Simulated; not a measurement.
# Hafnium, beta-Sn type under LDA: structure, energy and stiffness

Aim: take hafnium in the beta-Sn type structure, relax it, solve it on a dense k-mesh, switch on spin-orbit coupling, then scale the cell to 7 volumes from 88 to 112 % of the relaxed one and try a fit of the equation of state. The k-meshes are 12×12×8 for the relaxation; 19×19×11 for the dense run; 12×12×7 for spin-orbit coupling; 13×13×7 for the volumes.

Computed with an electronic-structure code (DFT LDA (PW92), plane waves (420 eV) with PAW, scalar-relativistic; PAW files made under PBE, frozen cores solved again for the functional, unless a step says otherwise).

## Step 1: The starting structure

The structure is tetragonal, space group I4_1/amd (No. 141). The conventional cell has a = 5.563 Å, b = 5.563 Å, c = 3.037 Å, α = 90.00°, β = 90.00°, γ = 90.00°. Around Hf (site symmetry -4m2) lie 6 Hf at 2.88 to 3.04 Å.

Structure file:

```cif
data_structure
_symmetry_space_group_name_H-M 'P 1'
_symmetry_Int_Tables_number 1
_cell_length_a 4.2166
_cell_length_b 4.2166
_cell_length_c 4.2166
_cell_angle_alpha 97.454
_cell_angle_beta 97.454
_cell_angle_gamma 137.779
_cell_volume 47.00
loop_
_atom_site_label
_atom_site_type_symbol
_atom_site_fract_x
_atom_site_fract_y
_atom_site_fract_z
_atom_site_occupancy
Hf1 Hf 0.00000 0.00000 0.00000 1
Hf2 Hf 0.75000 0.25000 0.50000 1
```

## Step 2: Relaxing cell and atoms

File input.yaml:

```yaml
crystal:
  lattice:
    - [-2.7814895756, 2.7814895756, 1.5186933083]
    - [2.7814895756, -2.7814895756, 1.5186933083]
    - [2.7814895756, 2.7814895756, -1.5186933083]
  atoms:
    - { symbol: Hf, position: [0.0, 0.0, 0.0] }
    - { symbol: Hf, position: [0.75, 0.25, 0.5] }
hamiltonian:
  xc: lda
  pseudopotentials:
    kind: paw
    paw:
      Hf: "pseudopotentials/Hf.paw"
basis:
  ecutwfc: 420
  fft_grid_basis: typed
kpoints:
  mp_grid: { grid: [12, 12, 8], shift: [0, 0, 0] }
magnetization:
  spin_polarized: false
scf:
  occupations: { method: fermi_dirac, width: 0.1 }
relax:
  max_steps: 60
  f_tol: 0.01
  cell: {}
```

The program printed:

```text
Warning: <dir> the record states the generating functional pbe (its physics header spells it `PBE`), which answers neither for hamiltonian.xc's functional nor for the lda family's — results may be inconsistent (PPs are generated against a specific XC)
Warning: crystal.symmetry: narrowed to the stabiliser of the k-point mesh — unitary ops 16 → 4; excluded 12 operations that carry a point of the 12×12×8 mesh (shift [0, 0, 0]) off the mesh (the run samples exactly the mesh kpoints.mp_grid names, as under crystal.symmetry.detect: false, and its converged state has the mesh's symmetry, not the crystal's; ε∞, the Born charges and the force constants of a linear response (`dielectric:` by the response, `phonons.method: dfpt`) are averaged over those of the crystal's operations that the state keeps within a tolerance, where `mesh_tensors`, `unaveraged_element` or `gamma_mean_max_change_ev_ang2` stands beside them; a row that `dielectric.field_direction` solves alone is averaged likewise, with nothing beside; a Γ-centred mesh of equal divisions is mapped onto itself by every operation and keeps the whole group, as does a half-shifted one under kpoints.further_shifts: images)
Warning: RAYON_NUM_THREADS=2 ignored (pool sized by the plan → 2); use --threads N
Engine: dft, x86_64-unknown-linux-gnu
Pseudopotentials: kind: paw
Pseudopotential: Hf, paw, valence charge 26, recommended cutoff 420 eV (normal), <dir>
Functional definition: SPW92
  exchange = slater_x
  correlation = pw_c
Crystal: 2 atoms, lattice volume = 46.999 Å³
Basis set: ecut = 420 eV, 893 PW (Γ)
Bands: 32, of which v1, the nominal top of the filled ones, is band 26 counted from 1 (25 counted from 0)
Symmetry: 4 space group operations
k-points: 320 of 1152
Non-local potential: Hf, projectors of the file, l = 0: 3, l = 1: 2, l = 2: 2, l = 3: 3
PAW form: soft (Blöchl's): semilocal exchange-correlation on the pseudo side does not see the compensation charge
PAW frozen core: Hf, regenerated for the run's functional, and the local potential with it (the file was generated under x = pbe(κ = 0.804, μ = 0.2195149727645171), c = pbe(β = 0.06672455060314922))
PAW one-centre angular grid: Hf, 590 points (default); XC on 64 Gauss nodes
Initial density: superposition of atomic densities (neutral atoms: chi_scale 0, normalization atom), corrected by the library's trained network
Initial wavefunctions: pseudopotential atomic-orbital guess
Functional: x = slater, c = lda
SCF iter   1: F=—  HF=-30952.414261 eV  |F-HF|=—  |Δ(HF+E_count)|=         —  Δρ=5.95e-3  dr2=1.12e-2  ethr=1.77e-3  ⟨swp⟩=4.9  Hψ=33899  notcnv=0  defer=6
preconditioner: auto → Kerker (q_TF=auto, 2.775 Å⁻¹)  [metal: Δε(μ)=0.012 eV  Ē_g=17.413 eV  σ=0.100 eV  W_gap=0.03  n_scr=16 (ndim 8)  ℏωp=37.5 eV  f_vac=0.000  D(μ)=2.60/eV (n_scr^D=16)]
SCF iter   2: F=—  HF=-30952.413161 eV  |F-HF|=—  |Δ(HF+E_count)|=   1.10e-3  Δρ=3.72e-3  dr2=4.83e-3  ethr=2.15e-5  ⟨swp⟩=2.7  Hψ=19205  notcnv=0  defer=7
SCF iter   3: F=—  HF=-30952.413185 eV  |F-HF|=—  |Δ(HF+E_count)|=   2.44e-5  Δρ=1.33e-3  dr2=9.90e-4  ethr=9.28e-6  ⟨swp⟩=2.1  Hψ=15346  notcnv=0  defer=7
SCF iter   4: F=—  HF=-30952.412389 eV  |F-HF|=—  |Δ(HF+E_count)|=   7.96e-4  Δρ=4.33e-4  dr2=5.75e-5  ethr=1.90e-6  ⟨swp⟩=2.0  Hψ=18356  notcnv=0  defer=7
SCF iter   5: F=—  HF=-30952.412378 eV  |F-HF|=—  |Δ(HF+E_count)|=   1.10e-5  Δρ=7.95e-5  dr2=2.47e-6  ethr=1.11e-7  ⟨swp⟩=2.0  Hψ=18616  notcnv=0  defer=7
SCF iter   6: F=—  HF=-30952.412376 eV  |F-HF|=—  |Δ(HF+E_count)|=   1.43e-6  Δρ=1.98e-5  dr2=1.85e-7  ethr=4.76e-9  ⟨swp⟩=2.4  Hψ=19185  notcnv=0  defer=7
SCF iter   7: F=-30952.412376 eV  HF=-30952.412376 eV  |F-HF|=1.86e-8  |Δ(HF+E_count)|=   4.93e-9  Δρ=6.43e-6  dr2=1.60e-8  ethr=1.92e-10  ⟨swp⟩=5.2  Hψ=40000  notcnv=0
SCF 1 converged in 7 iterations: F = -30952.412376 eV  dr2 = 1.60e-8
relax step   1: F+E_penalty+E_count = -30952.41237616 eV  Δ(F+E_penalty+E_count) = +0.000e0 eV  max|allowed force component| = 1.193e-3 eV/Å  Δτ_max = 0.0000 Å  P = -8.176 GPa  Ω = 46.999 Å³  (7 SCF iters, dr2 threshold 1.00e-7 eV, accepted)
Crystal: 2 atoms, lattice volume = 41.404 Å³
Basis set: ecut = 420 eV, 805 PW (Γ)
Initial density: handed on by an earlier stage of this run
Initial wavefunctions: those handed on with the density
iter 1 solved again at ethr=1.55e-5 eV; its pass at ethr=3.10e-3 eV (dr2=8.05e-3 eV) is discarded
SCF iter   1: F=—  HF=-30952.525433 eV  |F-HF|=—  |Δ(HF+E_count)|=         —  Δρ=5.30e-3  dr2=8.67e-3  ethr=1.55e-5  ⟨swp⟩=2.1  Hψ=54349  notcnv=0
preconditioner: auto → Kerker (q_TF=auto, 2.834 Å⁻¹)  [metal: Δε(μ)=0.007 eV  Ē_g=17.471 eV  σ=0.100 eV  W_gap=0.02  n_scr=16 (ndim 8)  ℏωp=40.0 eV  f_vac=0.000  D(μ)=2.40/eV (n_scr^D=16)]
SCF iter   2: F=—  HF=-30952.522313 eV  |F-HF|=—  |Δ(HF+E_count)|=   3.12e-3  Δρ=2.55e-3  dr2=2.61e-3  ethr=1.55e-5  ⟨swp⟩=2.0  Hψ=17280  notcnv=0
SCF iter   3: F=—  HF=-30952.521560 eV  |F-HF|=—  |Δ(HF+E_count)|=   7.53e-4  Δρ=1.13e-3  dr2=5.48e-4  ethr=5.02e-6  ⟨swp⟩=2.0  Hψ=15583  notcnv=0
SCF iter   4: F=—  HF=-30952.521358 eV  |F-HF|=—  |Δ(HF+E_count)|=   2.02e-4  Δρ=5.63e-4  dr2=1.09e-4  ethr=1.05e-6  ⟨swp⟩=2.0  Hψ=18611  notcnv=0
SCF iter   5: F=—  HF=-30952.521313 eV  |F-HF|=—  |Δ(HF+E_count)|=   4.52e-5  Δρ=1.10e-4  dr2=3.10e-6  ethr=2.10e-7  ⟨swp⟩=2.1  Hψ=12731  notcnv=0
SCF iter   6: F=—  HF=-30952.521317 eV  |F-HF|=—  |Δ(HF+E_count)|=   3.89e-6  Δρ=3.41e-5  dr2=4.89e-7  ethr=5.97e-9  ⟨swp⟩=2.0  Hψ=18225  notcnv=0
SCF iter   7: F=-30952.521316 eV  HF=-30952.521316 eV  |F-HF|=3.39e-9  |Δ(HF+E_count)|=   5.76e-7  Δρ=7.60e-6  dr2=2.07e-8  ethr=3.85e-10  ⟨swp⟩=5.1  Hψ=42051  notcnv=0
SCF 2 converged in 7 iterations: F = -30952.521316 eV  dr2 = 2.07e-8
relax step   2: F+E_penalty+E_count = -30952.52131600 eV  Δ(F+E_penalty+E_count) = -1.089e-1 eV  max|allowed force component| = 8.924e-4 eV/Å  Δτ_max = 0.0003 Å  P = +3.175 GPa  Ω = 41.404 Å³  energy of the carried Pulay correction = +9.276e-4 eV  (7 SCF iters, dr2 threshold 2.00e-7 eV, accepted)
Crystal: 2 atoms, lattice volume = 42.831 Å³
Basis set: ecut = 420 eV, 829 PW (Γ)
iter 1 solved again at ethr=1.26e-6 eV; its pass at ethr=3.10e-3 eV (dr2=6.56e-4 eV) is discarded
SCF iter   1: F=—  HF=-30952.533801 eV  |F-HF|=—  |Δ(HF+E_count)|=         —  Δρ=1.68e-3  dr2=9.94e-4  ethr=1.26e-6  ⟨swp⟩=3.0  Hψ=55774  notcnv=0
eigensolver tolerance schedule calibrated: the retry pair's looser diagonalisation under-reported the residual by θ = 0.34 (0.10/decade); ethr = c·dr2/N_el runs at the constant in force after the calibration composes with the one it found (an armed cap, an earlier calibration), c = 9.9e-2
preconditioner: auto → Kerker (q_TF=auto, 2.818 Å⁻¹)  [metal: Δε(μ)=0.005 eV  Ē_g=17.524 eV  σ=0.100 eV  W_gap=0.01  n_scr=16 (ndim 8)  ℏωp=39.3 eV  f_vac=0.000  D(μ)=2.45/eV (n_scr^D=16)]
SCF iter   2: F=—  HF=-30952.533479 eV  |F-HF|=—  |Δ(HF+E_count)|=   3.22e-4  Δρ=8.25e-4  dr2=3.05e-4  ethr=1.26e-6  ⟨swp⟩=2.0  Hψ=17723  notcnv=0
SCF iter   3: F=—  HF=-30952.533396 eV  |F-HF|=—  |Δ(HF+E_count)|=   8.35e-5  Δρ=3.49e-4  dr2=5.59e-5  ethr=5.81e-7  ⟨swp⟩=2.0  Hψ=15668  notcnv=0
SCF iter   4: F=—  HF=-30952.533372 eV  |F-HF|=—  |Δ(HF+E_count)|=   2.36e-5  Δρ=1.76e-4  dr2=1.11e-5  ethr=1.07e-7  ⟨swp⟩=2.0  Hψ=18627  notcnv=0
SCF iter   5: F=—  HF=-30952.533368 eV  |F-HF|=—  |Δ(HF+E_count)|=   4.71e-6  Δρ=3.04e-5  dr2=2.79e-7  ethr=2.12e-8  ⟨swp⟩=2.0  Hψ=11579  notcnv=0
SCF iter   6: F=—  HF=-30952.533368 eV  |F-HF|=—  |Δ(HF+E_count)|=   4.24e-7  Δρ=1.04e-5  dr2=4.44e-8  ethr=3.81e-10  ⟨swp⟩=5.0  Hψ=41700  notcnv=0
SCF iter   7: F=-30952.533368 eV  HF=-30952.533368 eV  |F-HF|=7.79e-10  |Δ(HF+E_count)|=   5.41e-8  Δρ=2.49e-6  dr2=2.50e-9  ethr=8.46e-11  ⟨swp⟩=5.0  Hψ=39296  notcnv=0
SCF 3 converged in 7 iterations: F = -30952.533368 eV  dr2 = 2.50e-9
relax step   3: F+E_penalty+E_count = -30952.53336787 eV  Δ(F+E_penalty+E_count) = -1.205e-2 eV  max|allowed force component| = 4.069e-3 eV/Å  Δτ_max = 0.0005 Å  P = -0.411 GPa  Ω = 42.831 Å³  energy of the carried Pulay correction = +6.797e-4 eV  (7 SCF iters, dr2 threshold 2.00e-7 eV, accepted)
[... from here on, the SCF cycles and remarks between the steps are left out ...]
relax step   4: F+E_penalty+E_count = -30952.53372329 eV  Δ(F+E_penalty+E_count) = -3.554e-4 eV  max|allowed force component| = 8.169e-3 eV/Å  Δτ_max = 0.0011 Å  P = -0.028 GPa  Ω = 42.666 Å³  energy of the carried Pulay correction = +7.078e-4 eV  (5 SCF iters, dr2 threshold 2.00e-7 eV, accepted)
relax step   5: F+E_penalty+E_count = -30952.53517347 eV  Δ(F+E_penalty+E_count) = -1.450e-3 eV  max|allowed force component| = 3.298e-2 eV/Å  Δτ_max = 0.0057 Å  P = +0.353 GPa  Ω = 42.509 Å³  energy of the carried Pulay correction = +7.345e-4 eV  (6 SCF iters, dr2 threshold 8.46e-8 eV, accepted)
relax step   6: F+E_penalty+E_count = -30952.57209148 eV  Δ(F+E_penalty+E_count) = -3.692e-2 eV  max|allowed force component| = 1.092e-1 eV/Å  Δτ_max = 0.0361 Å  P = +2.784 GPa  Ω = 41.694 Å³  energy of the carried Pulay correction = +8.746e-4 eV  (7 SCF iters, dr2 threshold 2.00e-7 eV, accepted)
relax step   7: F+E_penalty+E_count = -30952.65665127 eV  Δ(F+E_penalty+E_count) = -8.456e-2 eV  max|allowed force component| = 1.058e-1 eV/Å  Δτ_max = 0.0381 Å  P = +5.434 GPa  Ω = 41.087 Å³  energy of the carried Pulay correction = +9.794e-4 eV  (7 SCF iters, dr2 threshold 2.00e-7 eV, accepted)
relax step   8: F+E_penalty+E_count = -30952.73553551 eV  Δ(F+E_penalty+E_count) = -7.888e-2 eV  max|allowed force component| = 3.536e-2 eV/Å  Δτ_max = 0.0316 Å  P = +6.975 GPa  Ω = 40.964 Å³  energy of the carried Pulay correction = +9.997e-4 eV  (7 SCF iters, dr2 threshold 2.00e-7 eV, accepted)
relax step   9: F+E_penalty+E_count = -30952.82823298 eV  Δ(F+E_penalty+E_count) = -9.270e-2 eV  max|allowed force component| = 8.012e-2 eV/Å  Δτ_max = 0.0094 Å  P = +0.969 GPa  Ω = 43.228 Å³  energy of the carried Pulay correction = +6.091e-4 eV  (7 SCF iters, dr2 threshold 2.00e-7 eV, accepted)
relax step  10: F+E_penalty+E_count = -30952.87384548 eV  Δ(F+E_penalty+E_count) = -4.561e-2 eV  max|allowed force component| = 1.578e-1 eV/Å  Δτ_max = 0.0278 Å  P = -0.006 GPa  Ω = 43.669 Å³  energy of the carried Pulay correction = +5.351e-4 eV  (6 SCF iters, dr2 threshold 2.00e-7 eV, accepted)
relax step  11: F+E_penalty+E_count = -30952.95040777 eV  Δ(F+E_penalty+E_count) = -7.656e-2 eV  max|allowed force component| = 1.088e-2 eV/Å  Δτ_max = 0.0015 Å  P = -1.819 GPa  Ω = 43.870 Å³  energy of the carried Pulay correction = +5.020e-4 eV  (7 SCF iters, dr2 threshold 2.00e-7 eV, accepted)
relax step  12: F+E_penalty+E_count = -30953.07534147 eV  Δ(F+E_penalty+E_count) = -1.249e-1 eV  max|allowed force component| = 7.373e-2 eV/Å  Δτ_max = 0.0102 Å  P = -2.158 GPa  Ω = 43.380 Å³  energy of the carried Pulay correction = +5.826e-4 eV  (6 SCF iters, dr2 threshold 2.00e-7 eV, accepted)
relax step  13: F+E_penalty+E_count = -30953.22810948 eV  Δ(F+E_penalty+E_count) = -1.528e-1 eV  max|allowed force component| = 1.355e-1 eV/Å  Δτ_max = 0.0141 Å  P = -1.713 GPa  Ω = 42.638 Å³  energy of the carried Pulay correction = +7.068e-4 eV  (7 SCF iters, dr2 threshold 2.00e-7 eV, accepted)
relax step  14: F+E_penalty+E_count = -30953.39016279 eV  Δ(F+E_penalty+E_count) = -1.621e-1 eV  max|allowed force component| = 9.788e-2 eV/Å  Δτ_max = 0.0351 Å  P = -1.420 GPa  Ω = 41.925 Å³  energy of the carried Pulay correction = +8.290e-4 eV  (7 SCF iters, dr2 threshold 2.00e-7 eV, accepted)
relax step  15: F+E_penalty+E_count = -30953.54042072 eV  Δ(F+E_penalty+E_count) = -1.503e-1 eV  max|allowed force component| = 3.598e-3 eV/Å  Δτ_max = 0.0457 Å  P = +0.670 GPa  Ω = 40.908 Å³  energy of the carried Pulay correction = +1.008e-3 eV  (7 SCF iters, dr2 threshold 2.00e-7 eV, accepted)
relax step  16: F+E_penalty+E_count = -30953.58217209 eV  Δ(F+E_penalty+E_count) = -4.175e-2 eV  max|allowed force component| = 4.800e-2 eV/Å  Δτ_max = 0.0090 Å  P = +1.192 GPa  Ω = 40.169 Å³  energy of the carried Pulay correction = +1.145e-3 eV  (7 SCF iters, dr2 threshold 2.00e-7 eV, accepted)
relax step  17: F+E_penalty+E_count = -30953.57149467 eV  Δ(F+E_penalty+E_count) = +1.068e-2 eV  max|allowed force component| = 1.317e-1 eV/Å  Δτ_max = 0.0771 Å  P = +0.524 GPa  Ω = 40.794 Å³  energy of the carried Pulay correction = +1.026e-3 eV  (6 SCF iters, dr2 threshold 2.00e-7 eV, rejected (line search))
relax step  18: F+E_penalty+E_count = -30953.59760669 eV  Δ(F+E_penalty+E_count) = -1.543e-2 eV  max|allowed force component| = 1.892e-2 eV/Å  Δτ_max = 0.0005 Å  P = +0.521 GPa  Ω = 40.639 Å³  energy of the carried Pulay correction = +1.058e-3 eV  (9 SCF iters, accepted)
relax step  19: F+E_penalty+E_count = -30953.59802052 eV  Δ(F+E_penalty+E_count) = -4.138e-4 eV  max|allowed force component| = 8.043e-3 eV/Å  Δτ_max = 0.0214 Å  P = -0.399 GPa  Ω = 40.833 Å³  energy of the carried Pulay correction = +1.022e-3 eV  (6 SCF iters, dr2 threshold 2.00e-7 eV, accepted)
relax step  20: F+E_penalty+E_count = -30953.59846700 eV  Δ(F+E_penalty+E_count) = -4.465e-4 eV  max|allowed force component| = 6.275e-4 eV/Å  Δτ_max = 0.0045 Å  P = +0.080 GPa  Ω = 40.754 Å³  energy of the carried Pulay correction = +1.036e-3 eV  (5 SCF iters, dr2 threshold 2.00e-7 eV, accepted)
relax step  21: F+E_penalty+E_count = -30953.59857037 eV  Δ(F+E_penalty+E_count) = -1.034e-4 eV  max|allowed force component| = 1.737e-4 eV/Å  Δτ_max = 0.0033 Å  P = +0.024 GPa  Ω = 40.752 Å³  energy of the carried Pulay correction = +1.037e-3 eV  (4 SCF iters, dr2 threshold 2.00e-7 eV, accepted)
relax step  22: F+E_penalty+E_count = -30953.68961742 eV  Δ(F+E_penalty+E_count) = -9.105e-2 eV  max|allowed force component| = 6.598e-4 eV/Å  Δτ_max = 0.0000 Å  P = +2.806 GPa  Ω = 40.752 Å³  stress off target by 7.69e0 GPa  SCF on the basis re-selected at this cell (its energy is not comparable with the rows above)  (8 SCF iters)
relax step  23: F+E_penalty+E_count = -30953.72931332 eV  Δ(F+E_penalty+E_count) = -3.970e-2 eV  max|allowed force component| = 1.583e-3 eV/Å  Δτ_max = 0.0276 Å  P = +1.091 GPa  Ω = 41.313 Å³  energy of the carried Pulay correction = -9.698e-5 eV  (6 SCF iters, dr2 threshold 2.00e-7 eV, accepted)
relax step  24: F+E_penalty+E_count = -30953.74205138 eV  Δ(F+E_penalty+E_count) = -1.274e-2 eV  max|allowed force component| = 9.927e-3 eV/Å  Δτ_max = 0.0217 Å  P = +0.183 GPa  Ω = 41.606 Å³  energy of the carried Pulay correction = -1.357e-4 eV  (6 SCF iters, dr2 threshold 2.00e-7 eV, accepted)
relax step  25: F+E_penalty+E_count = -30953.74218856 eV  Δ(F+E_penalty+E_count) = -1.372e-4 eV  max|allowed force component| = 2.165e-3 eV/Å  Δτ_max = 0.0056 Å  P = -0.084 GPa  Ω = 41.694 Å³  energy of the carried Pulay correction = -1.520e-4 eV  (4 SCF iters, dr2 threshold 2.00e-7 eV, accepted)
relax step  26: F+E_penalty+E_count = -30953.74220866 eV  Δ(F+E_penalty+E_count) = -2.010e-5 eV  max|allowed force component| = 2.595e-4 eV/Å  Δτ_max = 0.0017 Å  P = -0.002 GPa  Ω = 41.666 Å³  energy of the carried Pulay correction = -1.466e-4 eV  (4 SCF iters, dr2 threshold 4.34e-8 eV, accepted)
iter 1 solved again at ethr=3.66e-9 eV; its pass at ethr=3.10e-3 eV (dr2=1.90e-6 eV) is discarded
SCF iter   1: F=—  HF=-30953.742409 eV  |F-HF|=—  |Δ(HF+E_count)|=         —  Δρ=4.78e-5  dr2=1.47e-7  ethr=3.66e-9  ⟨swp⟩=3.9  Hψ=68413  notcnv=0
preconditioner: auto → Kerker (q_TF=auto, 2.831 Å⁻¹)  [metal: Δε(μ)=0.013 eV  Ē_g=17.603 eV  σ=0.100 eV  W_gap=0.03  n_scr=22 (ndim 8)  ℏωp=39.9 eV  f_vac=0.000  D(μ)=1.68/eV (n_scr^D=22)]
SCF iter   2: F=—  HF=-30953.742409 eV  |F-HF|=—  |Δ(HF+E_count)|=   1.42e-7  Δρ=2.64e-5  dr2=4.79e-8  ethr=2.83e-10  ⟨swp⟩=1.2  Hψ=10386  notcnv=0
SCF iter   3: F=—  HF=-30953.742409 eV  |F-HF|=—  |Δ(HF+E_count)|=   5.49e-8  Δρ=1.50e-6  dr2=5.30e-10  ethr=9.21e-11  ⟨swp⟩=2.0  Hψ=18555  notcnv=0
SCF iter   4: F=—  HF=-30953.742409 eV  |F-HF|=—  |Δ(HF+E_count)|=  9.68e-10  Δρ=9.51e-7  dr2=3.89e-10  ethr=1.02e-12  ⟨swp⟩=2.4  Hψ=19907  notcnv=0
SCF iter   5: F=—  HF=-30953.742409 eV  |F-HF|=—  |Δ(HF+E_count)|=  5.09e-11  Δρ=3.60e-7  dr2=5.97e-11  ethr=1.00e-12  ⟨swp⟩=2.0  Hψ=18555  notcnv=0
SCF iter   6: F=-30953.742409 eV  HF=-30953.742409 eV  |F-HF|=7.28e-12  |Δ(HF+E_count)|=  2.18e-11  Δρ=7.56e-8  dr2=2.66e-12  ethr=1.00e-12  ⟨swp⟩=6.0  Hψ=50927  notcnv=0
SCF 27 converged in 6 iterations: F = -30953.742409 eV  dr2 = 2.66e-12
relax step  27: F+E_penalty+E_count = -30953.74240919 eV  Δ(F+E_penalty+E_count) = -2.005e-4 eV  max|allowed force component| = 2.401e-4 eV/Å  Δτ_max = 0.0000 Å  P = -0.001 GPa  Ω = 41.666 Å³  stress off target by 6.82e-3 GPa  SCF on the basis re-selected at this cell (its energy is not comparable with the rows above)  (6 SCF iters)
basis re-selected at this cell: Δ(F+E_penalty+E_count) = -2.005e-4 eV, ΔP = +0.001 GPa vs the last step (what re-selecting the basis moved, of the pressure what is left beyond the Pulay correction that the steps carried, after the strain that the cell walked since its last selection, with what the two solves' SCF thresholds leave and, on support functions, any second-order correction that the steps lacked; it is no measure of the basis error at this ecutwfc). This SCF's stress stands 6.82e-3 GPa from its target on what of the cell is left free (relax.cell.stress_tol is 5.00e-2 GPa) and its largest allowed force component is 2.40e-4 eV/Å (relax.f_tol is 1.00e-2 eV/Å): within both
SCF converged after 6 iterations
Free energy (F): -30953.742409 eV
Harris-Foulkes:  -30953.742409 eV  (|F-HF|=7.28e-12)
Internal energy: -30953.685327 eV  (E = F + TS)
E sigma→0 (E₀):  -30953.713868 eV
Entropy (-TS):   -0.057082 eV (-28.541 meV/atom)
Fermi energy:    21.142712 eV
--- Per-component energies (eV) ---
  E_band       = 143.898660
  E_kinetic    = 855.202396
  E_local      = -9789.588752  (includes V_loc(G=0)·N_el)
  E_nonlocal   = -2465.067623
  E_hartree    = 4627.249201
  E_xc         = -597.142320
  E_vxc        = -535.666160  (∫ρ·V_xc dr)
  E_paw        = -13373.118509  (= ΣΔE_a)
  E_vpaw       = 2824.520351  (= ΣTr[D̂ρ^β])
  E_aug_tail   = -0.000003  (compensation charges beyond the density's cutoff)
  E_ewald      = -10216.134203
  E_core_change = 4.914485  (= ΣΔE_core)
  E_smearing   = -0.057082  (= −TS)
  E_closure    = 0.000000  (closes the sum)
  Σ components = -30953.742409   (vs F -30953.742409, Δ=0.00e0)
--- Forces (eV/Å), atoms counted from 1 ---
  atom   1  Hf     0.00024008    -0.00024008     0.00000000
  atom   2  Hf    -0.00024008     0.00024008     0.00000000
  max |Σ_I F_I| component: 0.00e0 eV/Å
--- Stress (GPa, compression-positive) ---
       -0.001527       0.002796       0.004417
        0.002796      -0.001527       0.004417
        0.004417       0.004417      -0.000196
  P = ⅓ Tr σ = -0.0011 GPa (-0.011 kbar)
--- Relaxed structure (25 steps of the walk, 24 accepted, 2 SCFs on fresh bases) ---
  F+E_penalty+E_count = -30953.74240919 eV   max|allowed force component| = 2.401e-4 eV/Å   (the final SCF, on the basis selected at the relaxed cell)
  cell:  # Å, volume = 41.6662 Å³
    - [-1.7205720094059447, 2.0969088539582876, 1.5355586948634548]
    - [2.0969088539582876, -1.7205720094059447, 1.5355586948634548]
    - [3.4502361945560565, 3.4502361945560565, -0.8462970748143847]
  atoms:
    - { symbol: Hf, position: [0.0416835616423179, -0.0416835616423179, 0.0] }
    - { symbol: Hf, position: [0.7083164383576823, 0.2916835616423179, 0.5000000000000001] }
```

It took 9.2 min on 2 threads of an x86-64 CPU, shared host; peak memory 0.68 GiB.

Relaxation path:

```csv
step,energy change (meV/atom),largest force (eV/Å),pressure (GPa),volume (Å³/atom),accepted
1,0.00,0.0012,-8.18,23.499,yes
2,-54.47,0.0009,3.17,20.702,yes
3,-60.50,0.0041,-0.41,21.416,yes
4,-60.67,0.0082,-0.03,21.333,yes
5,-61.40,0.0330,0.35,21.255,yes
6,-79.86,0.1092,2.78,20.847,yes
7,-122.14,0.1058,5.43,20.544,yes
8,-161.58,0.0354,6.97,20.482,yes
9,-207.93,0.0801,0.97,21.614,yes
10,-230.73,0.1578,-0.01,21.835,yes
11,-269.02,0.0109,-1.82,21.935,yes
12,-331.48,0.0737,-2.16,21.690,yes
13,-407.87,0.1355,-1.71,21.319,yes
14,-488.89,0.0979,-1.42,20.962,yes
15,-564.02,0.0036,0.67,20.454,yes
16,-584.90,0.0480,1.19,20.084,yes
17,-579.56,0.1317,0.52,20.397,no
18,-592.62,0.0189,0.52,20.320,yes
19,-592.82,0.0080,-0.40,20.416,yes
20,-593.05,0.0006,0.08,20.377,yes
21,-593.10,0.0002,0.02,20.376,yes
22,-638.62,0.0007,2.81,20.376,yes
23,-658.47,0.0016,1.09,20.656,yes
24,-664.84,0.0099,0.18,20.803,yes
25,-664.91,0.0022,-0.08,20.847,yes
26,-664.92,0.0003,0.00,20.833,yes
27,-665.02,0.0002,0.00,20.833,yes
```

Steps that repeat a cell are solved on a basis chosen anew, so their changes of energy are no gain of the relaxation.

Changes in the cell that was computed:

|  | before | after | change |
| --- | --- | --- | --- |
| a (Å) | 4.217 | 3.117 | -26.1 % |
| b (Å) | 4.217 | 3.117 | -26.1 % |
| c (Å) | 4.217 | 4.952 | +17.4 % |
| α (°) | 97.45 | 90.00 | -7.6 % |
| β (°) | 97.45 | 90.00 | -7.6 % |
| γ (°) | 137.78 | 120.00 | -12.9 % |
| volume (Å³/atom) | 23.499 | 20.833 | -11.3 % |
| shortest distance (Å) | 2.883 | 3.061 | +6.2 % |
| space group (spins left aside) | I4_1/amd | P6_3/mmc | changed |

(Part 1 of 2 ends here.)
